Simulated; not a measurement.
# WCl3F: a trial structure relaxed, part 2 of 2

Where does this trial cell of WCl3F go when cell and atoms are let free?

DFT PBE, scalar-relativistic, plane waves, PAW. The steps go on from the part before.

## 3. Full relaxation

input.yaml reads:

```yaml
crystal:
  lattice:
    - [3.1021334, -3.43662424, 0.0]
    - [3.1021334, 3.43662424, 0.0]
    - [0.0, 0.0, 4.36996204]
  atoms:
    - { symbol: W, position: [0.5, 0.5, 0.5], spin: 3.52 }
    - { symbol: Cl, position: [0.0, 0.0, 0.5], spin: 0.2 }
    - { symbol: Cl, position: [0.0, 0.5, 0.0] }
    - { symbol: Cl, position: [0.5, 0.0, 0.0] }
    - { symbol: F, position: [0.0, 0.0, 0.0], spin: 0.14 }
basis:
  ecutwfc: 420
kpoints:
  mp_grid: { grid: [8, 8, 8] }
hamiltonian:
  xc: pbe
scf:
  occupations: { method: gaussian, width: 0.1 }
output:
  forces: true
  stress: true
  eigenvalues: true
  populations: true
magnetization:
  spin_polarized: true
relax:
  adjacent_minimum: "off"
  f_tol: 0.01
  max_steps: 80
  cell: { stress_tol: 0.05 }
```

On the command line:

```
dft run input.yaml --threads 1 --pin off --max-ram 2560MiB --backend cpu --events-out ev --progress --plain --runs-dir out
```

Standard output:

```text
Warning: RAYON_NUM_THREADS=1 ignored (pool sized by the plan → 1); use --threads N
Engine: dft, x86_64-unknown-linux-gnu
Pseudopotentials: kind: paw
Pseudopotential: W, paw, valence charge 14, recommended cutoff 420 eV (normal), W.paw
Pseudopotential: Cl, paw, valence charge 7, recommended cutoff 420 eV (normal), Cl.paw
Pseudopotential: F, paw, valence charge 7, recommended cutoff 420 eV (normal), F.paw
Functional definition: PBE
  parameter kappa = 0.804
  parameter beta = 0.06672455060314922
  exchange = pbe_x(kappa = kappa, mu = beta*pi^2/3)
  correlation = pbe_c(beta = beta)
Crystal: 5 atoms, lattice volume = 93.175 Å³
Basis set: ecut = 420 eV, 1847 PW (Γ), exchange–correlation on 64×64×60 points (8 copies of the dense FFT grid, shifted against one another)
Bands: 28, of which v1, the nominal top of the filled ones, is band 21 counted from 1 (20 counted from 0)
Symmetry: 8 space group operations
Space group: Cmmm (ITA 65), of the structure as read, at distance tolerance 4.5e-5 Å
Magnetic group: BNS 65.481 (UNI 579), of the structure as read, at distance tolerance 4.5e-5 Å
k-points: 105 of 512
Non-local potential: W, projectors of the file, l = 0: 3, l = 1: 2, l = 2: 2, l = 3: 1
Non-local potential: Cl, projectors of the file, l = 0: 2, l = 1: 2, l = 2: 2
Non-local potential: F, projectors of the file, l = 0: 2, l = 1: 2, l = 2: 1
PAW form: soft (Blöchl's): semilocal exchange-correlation on the pseudo side does not see the compensation charge
PAW one-centre angular grid: W, 590 points (default); XC on 64 Gauss nodes
PAW one-centre angular grid: Cl, 110 points (default); XC on 64 Gauss nodes
PAW one-centre angular grid: F, 110 points (default); XC on 64 Gauss nodes
Initial density: superposition of atomic densities (chi_scale 0.1, normalization cell, long waves kept (reshape's long-wave potential 0.10 eV rms))
Starting moments: Σ|m| = 3.86 μB on 3 of 5 sites
Initial wavefunctions: pseudopotential atomic-orbital guess
Functional: x = pbe(κ = 0.804, μ = 0.2195149727645171), c = pbe(β = 0.06672455060314922)
SCF iter   1: F=—  HF=-14425.016949 eV  |F-HF|=—  |Δ(HF+E_count)|=         —  Δρ=7.17e-2 (↑7.17e-2 ↓5.48e-2)  dr2=2.07e1  dr2_m=1.78e-1  M=4.373 μB ∫|m|=4.373 μB  β_m=0.30  ethr=3.10e-3  ⟨swp⟩=5.8  Hψ=26545  notcnv=0
Mixer restart at iter 1: flushing history
preconditioner: auto → Kerker (q_TF=auto, 2.389 Å⁻¹)  [metal: Δε(μ)=0.008 eV  Ē_g=8.372 eV  σ=0.100 eV  W_gap=0.04  n_scr=22 (ndim 8)  ℏωp=22.4 eV  f_vac=0.000  D(μ)=6.08/eV (n_scr^D=68)]
spin=Collinear: Kerker preconditioning applied to the charge; magnetization (m = ρ↑ − ρ↓) channel mixes plain (no charge-response kernel on spin).
SCF iter   2: F=—  HF=-14423.671941 eV  |F-HF|=—  |Δ(HF+E_count)|=    1.35e0  Δρ=3.78e-2 (↑3.78e-2 ↓2.34e-2)  dr2=7.29e0  dr2_m=1.15e-1  M=4.578 μB ∫|m|=4.578 μB  β_m=0.46  ethr=3.10e-3  ⟨swp⟩=2.8  Hψ=12679  notcnv=0  defer=206
SCF iter   3: F=—  HF=-14422.516361 eV  |F-HF|=—  |Δ(HF+E_count)|=    1.16e0  Δρ=1.32e-2 (↑1.32e-2 ↓1.28e-2)  dr2=6.22e-1  dr2_m=8.12e-3  M=4.409 μB ∫|m|=4.431 μB  β_m=0.68  ethr=3.10e-3  ⟨swp⟩=2.9  Hψ=12761  notcnv=0  defer=202
SCF iter   4: F=—  HF=-14422.817916 eV  |F-HF|=—  |Δ(HF+E_count)|=   3.02e-1  Δρ=7.73e-3 (↑7.73e-3 ↓5.16e-3)  dr2=1.55e-1  dr2_m=8.51e-3  M=4.069 μB ∫|m|=4.206 μB  β_m=0.84  ethr=1.48e-3  ⟨swp⟩=2.0  Hψ=12386  notcnv=0  defer=204
SCF iter   5: F=—  HF=-14422.975232 eV  |F-HF|=—  |Δ(HF+E_count)|=         —  Δρ=5.93e-3 (↑4.35e-3 ↓5.93e-3)  dr2=8.67e-2  dr2_m=6.28e-3  M=3.911 μB ∫|m|=4.086 μB  β_m=0.84  ethr=3.70e-4  ⟨swp⟩=2.2  Hψ=8822  notcnv=0  defer=204
Mixer restart at iter 5: flushing history
SCF iter   6: F=—  HF=-14423.002413 eV  |F-HF|=—  |Δ(HF+E_count)|=   2.72e-2  Δρ=3.56e-3 (↑3.56e-3 ↓1.98e-3)  dr2=1.33e-2  dr2_m=2.47e-3  M=3.870 μB ∫|m|=4.074 μB  β_m=0.83  ethr=2.06e-4  ⟨swp⟩=2.0  Hψ=10969  notcnv=0  defer=204
SCF iter   7: F=—  HF=-14422.998561 eV  |F-HF|=—  |Δ(HF+E_count)|=   3.85e-3  Δρ=2.82e-3 (↑2.05e-3 ↓2.82e-3)  dr2=2.29e-3  dr2_m=4.78e-3  M=3.790 μB ∫|m|=4.079 μB  β_m=0.91  ethr=3.16e-5  ⟨swp⟩=2.0  Hψ=10540  notcnv=0  defer=204
SCF iter   8: F=—  HF=-14423.003773 eV  |F-HF|=—  |Δ(HF+E_count)|=   5.21e-3  Δρ=4.55e-3 (↑4.55e-3 ↓3.90e-3)  dr2=1.57e-3  dr2_m=1.50e-2  M=3.620 μB ∫|m|=4.243 μB  β_m=0.96  ethr=5.44e-6  ⟨swp⟩=2.0  Hψ=9294  notcnv=0  defer=204  recentre
SCF iter   9: F=—  HF=-14423.002838 eV  |F-HF|=—  |Δ(HF+E_count)|=   9.35e-4  Δρ=4.10e-3 (↑4.10e-3 ↓3.66e-3)  dr2=1.41e-3  dr2_m=1.27e-2  M=3.663 μB ∫|m|=4.204 μB  β_m=0.28  ethr=3.74e-6  ⟨swp⟩=1.1  Hψ=5918  notcnv=0  defer=204
SCF iter  10: F=-14423.015881 eV  HF=-14423.028093 eV  |F-HF|=1.22e-2  |Δ(HF+E_count)|=         —  Δρ=8.33e-3 (↑8.24e-3 ↓8.33e-3)  dr2=9.07e-4  dr2_m=5.84e-2  M=3.332 μB ∫|m|=4.524 μB  β_m=0.98  ethr=3.37e-6  ⟨swp⟩=2.0  Hψ=9252  notcnv=0  defer=204
Mixer restart at iter 10: flushing history
SCF iter  11: F=—  HF=-14423.022369 eV  |F-HF|=—  |Δ(HF+E_count)|=   5.72e-3  Δρ=3.52e-3 (↑3.13e-3 ↓3.52e-3)  dr2=7.84e-4  dr2_m=9.26e-3  M=3.219 μB ∫|m|=4.651 μB  β_m=0.99  ethr=2.16e-6  ⟨swp⟩=3.4  Hψ=11952  notcnv=0  defer=204
SCF iter  12: F=—  HF=-14423.022482 eV  |F-HF|=—  |Δ(HF+E_count)|=   1.13e-4  Δρ=9.83e-4 (↑9.83e-4 ↓9.28e-4)  dr2=2.32e-4  dr2_m=7.46e-4  M=3.163 μB ∫|m|=4.707 μB  β_m=0.99  ethr=1.87e-6  ⟨swp⟩=2.0  Hψ=10260  notcnv=0  defer=204
SCF iter  13: F=—  HF=-14423.022276 eV  |F-HF|=—  |Δ(HF+E_count)|=   2.06e-4  Δρ=2.08e-4 (↑2.08e-4 ↓1.15e-4)  dr2=1.06e-4  dr2_m=4.71e-6  M=3.151 μB ∫|m|=4.719 μB  β_m=1.00  ethr=5.53e-7  ⟨swp⟩=2.0  Hψ=9603  notcnv=0  defer=204
SCF iter  14: F=—  HF=-14423.022284 eV  |F-HF|=—  |Δ(HF+E_count)|=   8.27e-6  Δρ=2.06e-4 (↑1.15e-4 ↓2.06e-4)  dr2=4.35e-5  dr2_m=6.17e-6  M=3.157 μB ∫|m|=4.718 μB  β_m=0.84  ethr=2.52e-7  ⟨swp⟩=2.0  Hψ=9381  notcnv=0  defer=204
SCF iter  15: F=—  HF=-14423.022302 eV  |F-HF|=—  |Δ(HF+E_count)|=   1.82e-5  Δρ=3.87e-5 (↑3.87e-5 ↓3.73e-5)  dr2=3.94e-6  dr2_m=5.03e-7  M=3.158 μB ∫|m|=4.718 μB  β_m=0.92  ethr=1.04e-7  ⟨swp⟩=2.0  Hψ=9308  notcnv=0  defer=204
SCF iter  16: F=—  HF=-14423.022305 eV  |F-HF|=—  |Δ(HF+E_count)|=   2.69e-6  Δρ=1.85e-5 (↑1.39e-5 ↓1.85e-5)  dr2=2.54e-7  dr2_m=1.57e-7  M=3.158 μB ∫|m|=4.718 μB  β_m=0.96  ethr=9.37e-9  ⟨swp⟩=2.3  Hψ=9684  notcnv=0  defer=204
SCF iter  17: F=—  HF=-14423.022305 eV  |F-HF|=—  |Δ(HF+E_count)|=   1.96e-7  Δρ=6.38e-6 (↑6.38e-6 ↓5.94e-6)  dr2=1.27e-7  dr2_m=1.65e-8  M=3.158 μB ∫|m|=4.717 μB  β_m=0.98  ethr=6.06e-10  ⟨swp⟩=2.0  Hψ=9315  notcnv=0  defer=204
SCF iter  18: F=—  HF=-14423.022305 eV  |F-HF|=—  |Δ(HF+E_count)|=   2.88e-8  Δρ=2.53e-6 (↑1.61e-6 ↓2.53e-6)  dr2=1.03e-8  dr2_m=2.39e-9  M=3.158 μB ∫|m|=4.717 μB  β_m=0.99  ethr=3.01e-10  ⟨swp⟩=2.3  Hψ=8533  notcnv=0  defer=204
SCF iter  19: F=-14423.022305 eV  HF=-14423.022305 eV  |F-HF|=6.42e-10  |Δ(HF+E_count)|=   2.21e-9  Δρ=6.73e-7 (↑6.73e-7 ↓3.00e-7)  dr2=1.37e-9  dr2_m=8.50e-11  M=3.158 μB ∫|m|=4.717 μB  ethr=2.44e-11  ⟨swp⟩=4.5  Hψ=19266  notcnv=0
at 1 of the mixer's solves, the last at iteration 9, it left a direction of its history that read negative out of its fit and stepped the other way along it
SCF 1 converged in 19 iterations: F = -14423.022305 eV  dr2 = 1.37e-9
relax step   1: F+E_penalty+E_count = -14423.02230540 eV  Δ(F+E_penalty+E_count) = +0.000e0 eV  max|allowed force component| = 2.004e-29 eV/Å  Δτ_max = 0.0000 Å  P = +3.538 GPa  Ω = 93.175 Å³  (19 SCF iters, dr2 threshold 1.00e-7 eV, accepted)
[... from here on, the SCF cycles and remarks between the steps are left out ...]
relax step   2: F+E_penalty+E_count = -14423.18574728 eV  Δ(F+E_penalty+E_count) = -1.634e-1 eV  max|allowed force component| = 4.142e-29 eV/Å  Δτ_max = 0.0000 Å  P = +0.303 GPa  Ω = 98.307 Å³  energy of the carried Pulay correction = -4.596e-3 eV  (18 SCF iters, dr2 threshold 5.00e-7 eV, accepted)
relax step   3: F+E_penalty+E_count = -14423.36102263 eV  Δ(F+E_penalty+E_count) = -1.753e-1 eV  max|allowed force component| = 2.019e-29 eV/Å  Δτ_max = 0.0000 Å  P = -1.194 GPa  Ω = 100.271 Å³  energy of the carried Pulay correction = -6.658e-3 eV  (9 SCF iters, dr2 threshold 5.00e-7 eV, accepted)
relax step   4: F+E_penalty+E_count = -14423.51958273 eV  Δ(F+E_penalty+E_count) = -1.586e-1 eV  max|allowed force component| = 1.925e-29 eV/Å  Δτ_max = 0.0000 Å  P = -1.940 GPa  Ω = 101.032 Å³  energy of the carried Pulay correction = -7.843e-3 eV  (9 SCF iters, dr2 threshold 5.00e-7 eV, accepted)
relax step   5: F+E_penalty+E_count = -14423.59562381 eV  Δ(F+E_penalty+E_count) = -7.604e-2 eV  max|allowed force component| = 1.010e-29 eV/Å  Δτ_max = 0.0000 Å  P = -0.888 GPa  Ω = 98.327 Å³  energy of the carried Pulay correction = -6.003e-3 eV  (10 SCF iters, dr2 threshold 5.00e-7 eV, accepted)
relax step   6: F+E_penalty+E_count = -14423.59818763 eV  Δ(F+E_penalty+E_count) = -2.564e-3 eV  max|allowed force component| = 2.019e-29 eV/Å  Δτ_max = 0.0000 Å  P = +0.303 GPa  Ω = 96.049 Å³  energy of the carried Pulay correction = -4.379e-3 eV  (10 SCF iters, dr2 threshold 5.00e-7 eV, accepted)
relax step   7: F+E_penalty+E_count = -14423.60922207 eV  Δ(F+E_penalty+E_count) = -1.103e-2 eV  max|allowed force component| = 6.946e-30 eV/Å  Δτ_max = 0.0000 Å  P = -0.119 GPa  Ω = 96.837 Å³  energy of the carried Pulay correction = -4.862e-3 eV  (9 SCF iters, dr2 threshold 5.00e-7 eV, accepted)
relax step   8: F+E_penalty+E_count = -14423.61279682 eV  Δ(F+E_penalty+E_count) = -3.575e-3 eV  max|allowed force component| = 1.262e-30 eV/Å  Δτ_max = 0.0000 Å  P = -0.086 GPa  Ω = 96.738 Å³  energy of the carried Pulay correction = -4.759e-3 eV  (7 SCF iters, dr2 threshold 5.00e-7 eV, accepted)
relax step   9: F+E_penalty+E_count = -14423.63541071 eV  Δ(F+E_penalty+E_count) = -2.261e-2 eV  max|allowed force component| = 1.104e-30 eV/Å  Δτ_max = 0.0000 Å  P = +0.156 GPa  Ω = 96.275 Å³  energy of the carried Pulay correction = -4.270e-3 eV  (8 SCF iters, dr2 threshold 5.00e-7 eV, accepted)
relax step  10: F+E_penalty+E_count = -14423.68873279 eV  Δ(F+E_penalty+E_count) = -5.332e-2 eV  max|allowed force component| = 1.057e-29 eV/Å  Δτ_max = 0.0000 Å  P = +0.524 GPa  Ω = 95.548 Å³  energy of the carried Pulay correction = -3.431e-3 eV  (9 SCF iters, dr2 threshold 5.00e-7 eV, accepted)
relax step  11: F+E_penalty+E_count = -14423.78919658 eV  Δ(F+E_penalty+E_count) = -1.005e-1 eV  max|allowed force component| = 1.089e-29 eV/Å  Δτ_max = 0.0000 Å  P = +0.090 GPa  Ω = 95.749 Å³  energy of the carried Pulay correction = -3.585e-3 eV  (11 SCF iters, dr2 threshold 5.00e-7 eV, accepted)
relax step  12: F+E_penalty+E_count = -14423.86374026 eV  Δ(F+E_penalty+E_count) = -7.454e-2 eV  max|allowed force component| = 1.925e-29 eV/Å  Δτ_max = 0.0000 Å  P = +1.663 GPa  Ω = 94.006 Å³  energy of the carried Pulay correction = -2.071e-3 eV  (11 SCF iters, dr2 threshold 5.00e-7 eV, accepted)
relax step  13: F+E_penalty+E_count = -14424.01047803 eV  Δ(F+E_penalty+E_count) = -1.467e-1 eV  max|allowed force component| = 1.400e-30 eV/Å  Δτ_max = 0.0000 Å  P = +2.301 GPa  Ω = 94.948 Å³  energy of the carried Pulay correction = -2.571e-3 eV  (10 SCF iters, dr2 threshold 5.00e-7 eV, accepted)
relax step  14: F+E_penalty+E_count = -14424.05678983 eV  Δ(F+E_penalty+E_count) = -4.631e-2 eV  max|allowed force component| = 1.026e-29 eV/Å  Δτ_max = 0.0000 Å  P = -2.712 GPa  Ω = 101.915 Å³  energy of the carried Pulay correction = -7.908e-3 eV  (9 SCF iters, dr2 threshold 5.00e-7 eV, accepted)
relax step  15: F+E_penalty+E_count = -14424.15517427 eV  Δ(F+E_penalty+E_count) = -9.838e-2 eV  max|allowed force component| = 9.782e-30 eV/Å  Δτ_max = 0.0000 Å  P = +0.438 GPa  Ω = 101.900 Å³  energy of the carried Pulay correction = -7.275e-3 eV  (10 SCF iters, dr2 threshold 5.00e-7 eV, accepted)
relax step  16: F+E_penalty+E_count = -14424.25077673 eV  Δ(F+E_penalty+E_count) = -9.560e-2 eV  max|allowed force component| = 2.465e-30 eV/Å  Δτ_max = 0.0000 Å  P = +1.803 GPa  Ω = 102.217 Å³  energy of the carried Pulay correction = -6.834e-3 eV  (10 SCF iters, dr2 threshold 5.00e-7 eV, accepted)
Crystal: 5 atoms, lattice volume = 105.253 Å³
Basis set: ecut = 420 eV, 2041 PW (Γ), exchange–correlation on 64×64×60 points (8 copies of the dense FFT grid, shifted against one another)
iter 1 solved again at ethr=1.89e-5 eV; its pass at ethr=3.10e-3 eV (dr2=7.93e-3 eV) is discarded
SCF iter   1: F=—  HF=-14424.277960 eV  |F-HF|=—  |Δ(HF+E_count)|=         —  Δρ=5.24e-3 (↑5.24e-3 ↓2.79e-3)  dr2=7.81e-3  dr2_m=1.21e-2  M=3.294 μB ∫|m|=4.707 μB  β_m=0.65  ethr=1.89e-5  ⟨swp⟩=1.8  Hψ=35081  notcnv=0
preconditioner: auto → Kerker (q_TF=auto, 1.907 Å⁻¹)  [metal: Δε(μ)=0.011 eV  Ē_g=9.059 eV  σ=0.100 eV  W_gap=0.06  n_scr=12 (ndim 8)  ℏωp=20.8 eV  f_vac=0.022  D(μ)=1.89/eV (n_scr^D=8)]
spin=Collinear: Kerker preconditioning applied to the charge; magnetization (m = ρ↑ − ρ↓) channel mixes plain (no charge-response kernel on spin).
SCF iter   2: F=—  HF=-14424.283361 eV  |F-HF|=—  |Δ(HF+E_count)|=   5.40e-3  Δρ=2.25e-3 (↑2.25e-3 ↓1.16e-3)  dr2=2.07e-3  dr2_m=2.26e-3  M=3.295 μB ∫|m|=4.716 μB  β_m=0.65  ethr=1.86e-5  ⟨swp⟩=2.0  Hψ=9001  notcnv=0
Step cancelled. What follows is not a result of the run: it is the report of the last solve that finished, which converged after 10 SCF iterations.
Magnetization: 3.2546 μB (22.6273 up, 19.3727 down)
Absolute magnetization: 4.5909 μB (∫|ρ↑−ρ↓|, with the PAW one-centre terms)
Spin contamination: 0.6618 ħ² per cell (⟨S²⟩ above its minimum at these occupations)
Per-site moments (μB) at R_I (Å): [(2.1429851572273684, 0.9705473058688234), (-0.07037402630143694, 0.9705473058688234), (-0.07804924341018633, 0.9705473058688235), (-0.07804924341018639, 0.9705473058688235), (-0.36093208189551973, 1.019582699788092)]
Free energy (F): -14424.250777 eV
Harris-Foulkes:  -14424.250777 eV  (|F-HF|=1.18e-7)
Internal energy: -14424.238417 eV  (E = F + TS)
E sigma→0 (E₀):  -14424.244597 eV
Entropy (-TS):   -0.012360 eV (-2.472 meV/atom)
Fermi energy:    6.265503 eV
--- Per-component energies (eV) ---
  E_band       = -333.472647
  E_kinetic    = 1138.728537
  E_local      = -2496.488978  (includes V_loc(G=0)·N_el)
  E_nonlocal   = 163.251653
  E_hartree    = 871.740753
  E_xc         = -663.582504
  E_vxc        = -701.351282  (∫ρ·V_xc dr)
  E_paw        = -10740.124025  (= ΣΔE_a)
  E_vpaw       = -181.105203  (= ΣTr[D̂ρ^β])
  E_aug_tail   = 0.010678  (compensation charges beyond the density's cutoff)
  E_ewald      = -2697.774531
  E_smearing   = -0.012360  (= −TS)
  E_closure    = -0.000000  (closes the sum)
  Σ components = -14424.250777   (vs F -14424.250777, Δ=0.00e0)
--- Forces (eV/Å), atoms counted from 1 ---
  atom   1  W      0.00000000     0.00000000     0.00000000
  atom   2  Cl    -0.00000000    -0.00000000     0.00000000
  atom   3  Cl     0.00000000    -0.00000000     0.00000000
  atom   4  Cl    -0.00000000     0.00000000     0.00000000
  atom   5  F     -0.00000000    -0.00000000     0.00000000
  max |Σ_I F_I| component: 7.40e-30 eV/Å
--- Stress (GPa, compression-positive) ---
        2.470248      -0.000000      -0.000000
       -0.000000      -0.035736      -0.000000
       -0.000000      -0.000000       2.598313
  P = ⅓ Tr σ = 1.6776 GPa (16.776 kbar)
--- Band table (eV; the first three rows and the last of 210) ---
  k-point 0 ↑: bands = ["-68.6005", "-33.3072", "-32.9465", "-32.9340", "-14.6429", "-10.5400", "-10.1038", "-6.8405", "-1.0300", "0.4384", "0.7402", "1.0450", "2.6012", "2.7840", "3.0729", "4.5765", "4.7559", "4.7922", "4.9613", "5.1922", "5.4290", "6.0724", "6.4662", "6.4870", "7.1089", "9.6065", "12.8716", "13.3797"]
[... 3 lines left out ...]
End of that report.
Error: SIGTERM received: cancelled by the caller after 2 completed SCF iterations
```

Wall time 17 min (1 thread of Intel Xeon Platinum 8259CL at 2.50GHz (Skylake/Cascade Lake), shared host).

The run hit its time limit, so its numbers aren't used.

## 4. Results

The summary covers parts 1 to 2.

| quantity | value |
| --- | --- |
| probe | converged |
| probe-spin | converged |
| relax | timeout |

In words: The session ends without a relaxed structure, so no property of the compound can be read from it. The shortest distance in the guess is 2.18 Å.
